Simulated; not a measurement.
# C3H11InO: the cost of one run

The runs use an electronic-structure code, Gaussian basis; PBE0-D4/def2-TZVP structures, single points in def2-TZVPP, no counterpoise correction.

Levels: SPW92, PBE-D4, BLYP-D4, r2SCAN-D4, B97M-V, PBE0-D4, B3LYP-D4, r2SCAN0-D4, BHLYP-D4, CAM-B3LYP-D4, wB97X-V, wB97M-V, B2PLYP, PBE-QIDH, RPA on PBE, Hartree-Fock, MP2, CCSD, CCSD(T).

Correlated methods freeze the cores. Filled d shells of the heavier atoms are correlated. Core potentials replace the inner electrons past krypton, and spin-orbit coupling is left out. B3LYP uses VWN-RPA correlation. B2PLYP carries no dispersion term here.

87 further runs of the same task are left out: 87 set aside as unsound or not needed.

## 1. Where the work starts

The complex: 19 atoms, charge 0, spin multiplicity 1.

Atoms are counted from 1 here; the program's logs count them from 0.

Bond lengths: In1–C2 2.193 Å, In1–C3 2.164 Å, In1–C4 2.173 Å, In1–O6 2.395 Å, C2–H9 1.093 Å, C2–H10 1.095 Å, C2–H11 1.095 Å, C3–H12 1.092 Å, C3–H13 1.093 Å, C3–H14 1.092 Å, C4–H15 1.093 Å, C4–H16 1.093 Å, C4–H17 1.093 Å, H5–O6 0.983 Å, O6–H18 0.961 Å, H7–O8 0.966 Å, O8–H19 0.960 Å. Angles: C2–In1–C3 117.6°, C2–In1–C4 117.0°, C2–In1–O6 95.6°, C3–In1–C4 122.1°, C3–In1–O6 98.7°, C4–In1–O6 93.7°, In1–C2–H9 110.2°, In1–C2–H10 111.6°, In1–C2–H11 111.8°, H9–C2–H10 106.3°, H9–C2–H11 106.4°, H10–C2–H11 110.3°, In1–C3–H12 110.7°, In1–C3–H13 110.7°, In1–C3–H14 110.8°, H12–C3–H13 108.0°, H12–C3–H14 108.5°, H13–C3–H14 108.0° and more.

Coordinates:

```
In   -0.63200   -0.34681   -0.46712
C     1.47233   -0.59071   -1.03338
C    -1.80857    1.09253   -1.57455
C    -1.54554   -1.96670    0.65591
H     0.76818    1.12900    1.57575
O    -0.19702    0.96760    1.48708
H     2.63948    0.67327    0.61885
O     2.49425    1.19607    1.41808
H     1.55317   -1.23200   -1.91496
H     1.93105    0.36597   -1.30526
H     2.05216   -1.07884   -0.24265
H    -1.23022    1.99845   -1.76676
H    -2.11729    0.67929   -2.53797
H    -2.70848    1.36665   -1.02099
H    -2.42175   -1.62023    1.20931
H    -0.83774   -2.40882    1.36130
H    -1.87763   -2.76036   -0.01800
H    -0.47557    0.50201    2.27985
H     2.94119    2.03383    1.27540
```

Its parts: C₃H₁₁InO holds atoms 1, 2, 3, 4, 5, 6, 9, 10, 11, 12, 13, 14, 15, 16, 17, 18; H₂O holds atoms 7, 8, 19. Each part counts its atoms afresh in its own runs.

## 2. Relaxing C₃H₁₁InO alone

relax-a/in.yaml

```yaml
crystal:
  periodic: [false, false, false]
  atoms:
    - {symbol: In, position_ang: [-0.631996, -0.346814, -0.467122]}
    - {symbol: C, position_ang: [1.472325, -0.590709, -1.033381]}
    - {symbol: C, position_ang: [-1.808566, 1.092533, -1.574554]}
    - {symbol: C, position_ang: [-1.545545, -1.966695, 0.655906]}
    - {symbol: H, position_ang: [0.768177, 1.129003, 1.575750]}
    - {symbol: O, position_ang: [-0.197016, 0.967603, 1.487082]}
    - {symbol: H, position_ang: [1.553171, -1.231998, -1.914960]}
    - {symbol: H, position_ang: [1.931052, 0.365968, -1.305260]}
    - {symbol: H, position_ang: [2.052161, -1.078843, -0.242647]}
    - {symbol: H, position_ang: [-1.230223, 1.998448, -1.766755]}
    - {symbol: H, position_ang: [-2.117290, 0.679286, -2.537966]}
    - {symbol: H, position_ang: [-2.708476, 1.366653, -1.020986]}
    - {symbol: H, position_ang: [-2.421748, -1.620231, 1.209313]}
    - {symbol: H, position_ang: [-0.837745, -2.408819, 1.361297]}
    - {symbol: H, position_ang: [-1.877634, -2.760364, -0.017997]}
    - {symbol: H, position_ang: [-0.475566, 0.502011, 2.279850]}
basis:
  gaussian: {orbitals: def2-TZVP}
hamiltonian: {xc: pbe0, dispersion: d4}
relax: {f_tol: 0.005, max_steps: 200}
```

Run with:

```bash
> dft run in.yaml --threads 4 --pin off --events-out ev --progress --plain --max-ram 66560MiB --backend cuda --devices 0, --max-vram 37GiB
```

**Question.** How long does this run take on 1 × a share of an NVIDIA H100 with 4 threads of AMD EPYC 7R13, shared host?

About 13 s.
